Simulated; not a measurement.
# TlSbO2 (I-III-VI2 or I-V-VI2 ordering on rocksalt lattice): optical response by level

Aim: the dielectric function of TlSbO2 (I-III-VI2 or I-V-VI2 ordering on rocksalt lattice) in the independent-particle picture, and how it depends on the functional. The runs, in order: optics with PBE on 6×6×6; optics with r2SCAN on 6×6×6.

Computed with an electronic-structure code (plane waves, PAW; no local fields, no excitons, unless a step's input says otherwise).

1 further run of the same task is left out (it didn't finish). Runs told in other sessions of the task aren't counted.

**1. The structure to begin with**

It takes space group R-3m (No. 166, trigonal). The conventional cell has a = 3.516 Å, b = 3.516 Å, c = 19.428 Å, α = 90.00°, β = 90.00°, γ = 120.00°. Tl (site symmetry -3m) is surrounded by 6 O at 2.89 Å. Sb (site symmetry -3m) has 6 O at 2.35 Å in its first shell of neighbours. O (site symmetry 3m) is surrounded by 3 Sb at 2.35 Å and 3 Tl at 2.89 Å.

Coordinates:

```cif
data_structure
_symmetry_space_group_name_H-M 'P 1'
_symmetry_Int_Tables_number 1
_cell_length_a 6.7867
_cell_length_b 6.7867
_cell_length_c 6.7867
_cell_angle_alpha 30.028
_cell_angle_beta 30.028
_cell_angle_gamma 30.028
_cell_volume 69.34
loop_
_atom_site_label
_atom_site_type_symbol
_atom_site_fract_x
_atom_site_fract_y
_atom_site_fract_z
_atom_site_occupancy
Tl1 Tl 0.00000 0.00000 0.00000 1
Sb1 Sb 0.50000 0.50000 0.50000 1
O1 O 0.22712 0.22712 0.22712 1
O2 O 0.77288 0.77288 0.77288 1
```

The cell was relaxed beforehand with r2SCAN; those runs aren't shown. No run includes spin-orbit coupling, which matters for Sb, Tl.

**2. Optics, PBE**

input.yaml reads:

```yaml
crystal:
  lattice:
    - [1.7581217919, 1.0150520898, 6.4759405577]
    - [-1.7581217919, 1.0150520898, 6.4759405577]
    - [0.0, -2.0301041796, 6.4759405577]
  atoms:
    - { symbol: Tl, position: [1.0, 0.0, 0.0] }
    - { symbol: Sb, position: [0.5, 0.5, 0.5] }
    - { symbol: O, position: [0.2271237171, 0.2271237171, 0.2271237171] }
    - { symbol: O, position: [0.7728762829, 0.7728762829, 0.7728762829] }
kpoints:
  mp_grid: { grid: [6, 6, 6] }
hamiltonian:
  xc: pbe
scf:
  occupations: { method: fermi_dirac, width: 0.02 }
output:
  optics:
    e_range: [0, 12]
    de: 0.05
    sigma: 0.1
    bands: { spectra_wanted_up_to: 12 }
  write_density: true
  write_potential: true
  elf: true
  volumetric_format: npy
```

The run is started by

```sh
dft run input.yaml --threads 4 --pin off --max-ram 3686MiB --backend cpu --events-out ev --progress --plain --runs-dir out
```

Log:

```text
Warning: RAYON_NUM_THREADS=4 ignored (pool sized by the plan → 4); use --threads N
basis.fft_grid_basis auto: the FFT boxes are laid along the combinations [[1, -1, 0], [0, 1, 0], [0, -1, 1]] of the cell's own vectors, 3.516, 6.787 and 3.516 Å long. The dense box has 24×48×24 points. Along the cell's own vectors, as sized, it would have 48×48×48, 4.00 times as many. Of the 12 symmetry operations that the crystal satisfies within crystal.symmetry.tolerance (time reversal apart; of a slab, those that keep its plane) the dense box along the cell's own vectors carries 12, and the one as laid loses 8 of those. basis.fft_grid_basis: typed keeps the cell's own vectors: state it where this run's energies or levels are differenced outside the engine with another run's, or held beside a run that keeps those vectors. Those combinations have planes normal to reciprocal vector 3, as the cell's own vectors have. Each planar average written beside output.write_density, output.write_potential has a row for each plane of the box: 24. The volumetric files lie along those combinations, not along the cell's own vectors: a cube or XSF file states them, and fields.json those of NumPy files.
Engine: dft, aarch64-unknown-linux-gnu
Pseudopotentials: kind: paw
Pseudopotential: Tl, paw, valence charge 13, recommended cutoff 420 eV (normal), Tl.paw
Pseudopotential: Sb, paw, valence charge 15, recommended cutoff 420 eV (normal), Sb.paw
Pseudopotential: O, paw, valence charge 6, recommended cutoff 420 eV (normal), O.paw
Functional definition: PBE
  parameter kappa = 0.804
  parameter beta = 0.06672455060314922
  exchange = pbe_x(kappa = kappa, mu = beta*pi^2/3)
  correlation = pbe_c(beta = beta)
Crystal: 4 atoms, lattice volume = 69.341 Å³
Basis set: ecut = 420 eV, 1329 PW (Γ), FFT grids on a1−a2, a2, −a2+a3
Bands: 24, of which v1, the nominal top of the filled ones, is band 20 counted from 1 (19 counted from 0)
Symmetry: 12 space group operations
Space group: R-3m (ITA 166), of the structure as read, at distance tolerance 4.1e-5 Å
k-points: 32 of 216
Non-local potential: Tl, projectors of the file, l = 0: 2, l = 1: 2, l = 2: 2, l = 3: 1
Non-local potential: Sb, projectors of the file, l = 0: 2, l = 1: 2, l = 2: 2, l = 3: 2
Non-local potential: O, projectors of the file, l = 0: 2, l = 1: 2, l = 2: 1
PAW form: soft (Blöchl's): semilocal exchange-correlation on the pseudo side does not see the compensation charge
PAW one-centre angular grid: Tl, 590 points (default); XC on 64 Gauss nodes
PAW one-centre angular grid: Sb, 590 points (default); XC on 64 Gauss nodes
PAW one-centre angular grid: O, 110 points (default); XC on 64 Gauss nodes
Initial density: superposition of atomic densities (neutral atoms: chi_scale 0, normalization atom), corrected by the library's trained network
Initial wavefunctions: pseudopotential atomic-orbital guess
Functional: x = pbe(κ = 0.804, μ = 0.2195149727645171), c = pbe(β = 0.06672455060314922)
SCF iter   1: F=—  HF=-19061.572011 eV  |F-HF|=—  |Δ(HF+E_count)|=         —  Δρ=2.12e-3  dr2=3.63e-3  ethr=1.77e-3  ⟨swp⟩=6.7  Hψ=3833  notcnv=0
preconditioner: auto → Kerker (q_TF=auto, 2.489 Å⁻¹)  [metal: Δε(μ)=0.039 eV  Ē_g=11.768 eV  σ=0.020 eV  W_gap=0.45  n_scr=22 (ndim 8)  ℏωp=24.4 eV  f_vac=0.000  D(μ)=1.61/eV (n_scr^D=4)]
SCF iter   2: F=—  HF=-19061.571681 eV  |F-HF|=—  |Δ(HF+E_count)|=   3.29e-4  Δρ=1.05e-3  dr2=8.99e-4  ethr=9.08e-6  ⟨swp⟩=2.3  Hψ=1571  notcnv=0
SCF iter   3: F=—  HF=-19061.571797 eV  |F-HF|=—  |Δ(HF+E_count)|=   1.16e-4  Δρ=3.21e-4  dr2=1.72e-4  ethr=2.25e-6  ⟨swp⟩=1.4  Hψ=811  notcnv=0
SCF iter   4: F=—  HF=-19061.571788 eV  |F-HF|=—  |Δ(HF+E_count)|=   9.26e-6  Δρ=1.11e-4  dr2=4.44e-5  ethr=4.29e-7  ⟨swp⟩=2.2  Hψ=1372  notcnv=0
SCF iter   5: F=—  HF=-19061.571781 eV  |F-HF|=—  |Δ(HF+E_count)|=   6.42e-6  Δρ=4.56e-5  dr2=6.10e-6  ethr=1.11e-7  ⟨swp⟩=1.4  Hψ=811  notcnv=0
SCF iter   6: F=—  HF=-19061.571776 eV  |F-HF|=—  |Δ(HF+E_count)|=   5.56e-6  Δρ=1.28e-5  dr2=2.42e-7  ethr=1.53e-8  ⟨swp⟩=2.0  Hψ=970  notcnv=0
SCF iter   7: F=—  HF=-19061.571779 eV  |F-HF|=—  |Δ(HF+E_count)|=   3.59e-6  Δρ=3.04e-6  dr2=8.10e-9  ethr=6.04e-10  ⟨swp⟩=2.0  Hψ=1009  notcnv=0
SCF iter   8: F=—  HF=-19061.571779 eV  |F-HF|=—  |Δ(HF+E_count)|=   4.80e-9  Δρ=9.83e-7  dr2=7.30e-10  ethr=2.03e-11  ⟨swp⟩=2.2  Hψ=1122  notcnv=0
SCF iter   9: F=—  HF=-19061.571779 eV  |F-HF|=—  |Δ(HF+E_count)|=  2.00e-10  Δρ=2.61e-7  dr2=3.81e-11  ethr=1.83e-12  ⟨swp⟩=2.0  Hψ=1387  notcnv=0
SCF iter  10: F=-19061.571779 eV  HF=-19061.571779 eV  |F-HF|=3.64e-12  |Δ(HF+E_count)|=  2.18e-11  Δρ=6.36e-8  dr2=2.36e-12  ethr=1.00e-12  ⟨swp⟩=3.1  Hψ=1635  notcnv=0
SCF 1 converged in 10 iterations: F = -19061.571779 eV  dr2 = 2.36e-12
NSCF: frozen V_eff on 32 k-points
Optics k sum: 0 of 32 k-points
[...]
output.optics: what the bands over the 43 summed would add to eps1, eps2 and the energy-loss function is held between a lower and an upper bound (8 Lanczos steps). eps1, eps2 and their loss function (loss_summed_bands) are given on every row as the summed bands alone make them. Along an axis, on a row where the two bounds hold the loss function to about 1 % of the greater of itself and 0.5 % of |1/eps|, its cell (loss_completed) is given, with the completed eps1 and eps2 that it is formed of (a cell that is left empty reads nan in the table and null in the record). The two bounds hold it so along every axis on all 240 rows up to 12.000 eV. The run works to bound the rows up to 12.000 eV and no higher ones: a peak of the loss function over that energy may be left empty with no warning. To have the run work for it, set output.optics.bands.spectra_wanted_up_to to a higher energy. perfect_screening_sum, loss_f_sum_n_eff and, beside carriers, perfect_screening_limit are those of loss_summed_bands: over the bounded function the two sums would run over rows that are not all bounded, and lack what the bands left out lay past the top of the energy grid. Bounded is said of the bands left out alone, which are those that the basis at basis.ecutwfc holds: it says nothing of that cutoff, of the k-point mesh, of what the sum inside its cells errs by (eps2_relative_error), of the factors of all_electron_strengths, nor of how far the SCF is converged. The bands left out are taken at the k-points, and what their mean over the points' cells stands off that by is in neither bound: the run's estimate of it, which the test of a row counts in, is 0.09 % of |eps| at the most among the values given; where the mean stood off by over 0.5 % the points' spread read 0.1 to 3 times that
SCF converged after 10 iterations
Free energy (F): -19061.571779 eV
Harris-Foulkes:  -19061.571779 eV  (|F-HF|=3.64e-12)
Internal energy: -19061.569850 eV  (E = F + TS)
E sigma→0 (E₀):  -19061.570815 eV
Entropy (-TS):   -0.001929 eV (-0.482 meV/atom)
Fermi energy:    10.175699 eV
--- Per-component energies (eV) ---
  E_band       = -137.092669
  E_kinetic    = 886.656544
  E_local      = -3037.063611  (includes V_loc(G=0)·N_el)
  E_nonlocal   = 774.542536
  E_hartree    = 1247.956622
  E_xc         = -517.770146
  E_vxc        = -427.531807  (∫ρ·V_xc dr)
  E_paw        = -15050.085917  (= ΣΔE_a)
  E_vpaw       = -829.614249  (= ΣTr[D̂ρ^β])
  E_aug_tail   = 0.004705  (compensation charges beyond the density's cutoff)
  E_ewald      = -3365.810583
  E_smearing   = -0.001929  (= −TS)
  E_closure    = -0.000000  (closes the sum)
  Σ components = -19061.571779   (vs F -19061.571779, Δ=0.00e0)
--- Band table (eV; the first three rows and the last of 32) ---
  k-point 0: bands = ["-19.2657", "-19.2298", "-19.2298", "-19.2102", "-19.2102", "-8.6927", "-7.5796", "-1.1305", "-1.0858", "-1.0858", "-0.7719", "-0.7719", "1.6955", "3.1846", "6.9599", "6.9755", "6.9755", "7.2467", "7.2467", "9.8005", "10.0710", "14.6575", "14.6575", "16.2233"]
  k-point 1: bands = ["-19.2597", "-19.2309", "-19.2231", "-19.2211", "-19.2066", "-8.5096", "-7.5069", "-1.1413", "-1.0195", "-0.9906", "-0.8250", "-0.7884", "1.7333", "3.0486", "5.7886", "6.5196", "7.3225", "7.3658", "7.5274", "9.6699", "11.0159", "14.2949", "15.0230", "15.9626"]
  k-point 2: bands = ["-19.2582", "-19.2411", "-19.2244", "-19.2216", "-19.1875", "-8.0718", "-7.3918", "-1.2328", "-0.9521", "-0.8375", "-0.8262", "-0.7872", "1.2020", "3.8782", "4.5972", "5.9383", "7.1041", "7.3315", "7.9915", "9.5451", "11.9766", "12.5889", "14.4783", "15.5815"]
  k-point 31: bands = ["-19.2657", "-19.2298", "-19.2298", "-19.2102", "-19.2102", "-8.6570", "-7.6312", "-1.1268", "-1.0862", "-1.0862", "-0.7717", "-0.7717", "2.0626", "2.6641", "7.0197", "7.0197", "7.1906", "7.1906", "7.6653", "8.6424", "11.2513", "14.5290", "14.8387", "14.8387"]
```

Wall time 35 s (4 threads of Arm Neoverse V2, shared host); peak memory 0.87 GiB.

From the head of optics.tsv:

```
# eps2_relative_error = 0.0015
# drude_weight_relative_error = 0.0616
# drude_damping_ev = 0e0
# drude_plasma_energy_squared_ev2(xx yy zz xy xz yz) = 2.390555 2.390555 1.973413 -0.000000 -0.000000 0.000000
# drude_plasma_energy_ev(xx yy zz) = 1.546142 1.546142 1.404782
# f_sum_n_eff(xx yy zz) = 21.016970 21.016970 20.959010 of n_electrons = 40.000000
# n_bands = 43
# n_bands_set_by = photon_energy
# valid_up_to_ev = 20.663292
```

The dielectric function from optics.tsv (yy equals xx), one row in 8 (narrow peaks fall between the rows):

```
E (eV)  ε₂ xx  ε₂ zz    ε₁ xx    ε₁ zz
  0.05  24.68   7.58  -879.52  -745.83
  0.45  25.17  19.05     1.89    10.17
  0.85  13.28  14.00     1.42     6.86
  1.25   8.01  10.54     2.50     6.70
  1.65   4.99  11.46     5.32     6.53
  2.05   3.59   7.68     6.02     1.76
  2.45   2.61   3.69     8.47     3.49
  2.85   6.90   5.02    11.89     7.95
  3.25   9.72   8.21     9.22     6.28
  3.65   9.91   8.29     7.50     4.38
  4.05  11.13   7.11     7.14     2.84
  4.45  12.61   7.01     4.26     3.58
  4.85  11.59   9.13     0.43     1.69
  5.25   9.38   6.12     0.99     0.71
  5.65  12.18   5.42    -1.45     0.93
  6.05   6.48   4.84    -4.62     1.29
  6.45   3.93   6.30    -2.04     1.04
  6.85   4.29   5.58    -0.62     0.38
  7.25   4.43   5.23    -0.70    -0.88
  7.65   5.92   3.81    -1.29     0.02
  8.05   3.68   6.51    -2.09     0.40
  8.45   3.66   3.86    -1.98    -1.49
  8.85   2.47   2.53    -1.81    -1.18
  9.25   2.10   2.72    -1.54    -0.49
  9.65   1.59   2.39    -1.14    -0.47
 10.05   1.70   2.92    -0.77    -0.48
 10.45   1.41   2.14    -0.60    -0.71
 10.85   1.42   2.39    -0.37    -0.48
 11.25   1.25   1.67    -0.01    -0.82
 11.65   1.55   1.48     0.30    -0.33
```

Tallest peaks of ε₂ (mean of the periodic axes): 31.5 at 0.15 eV, 10.8 at 4.50 eV, 11.1 at 4.75 eV. The bands are partly filled, so the low end hangs on the mesh and the damping.

[end of part 1 of 2]
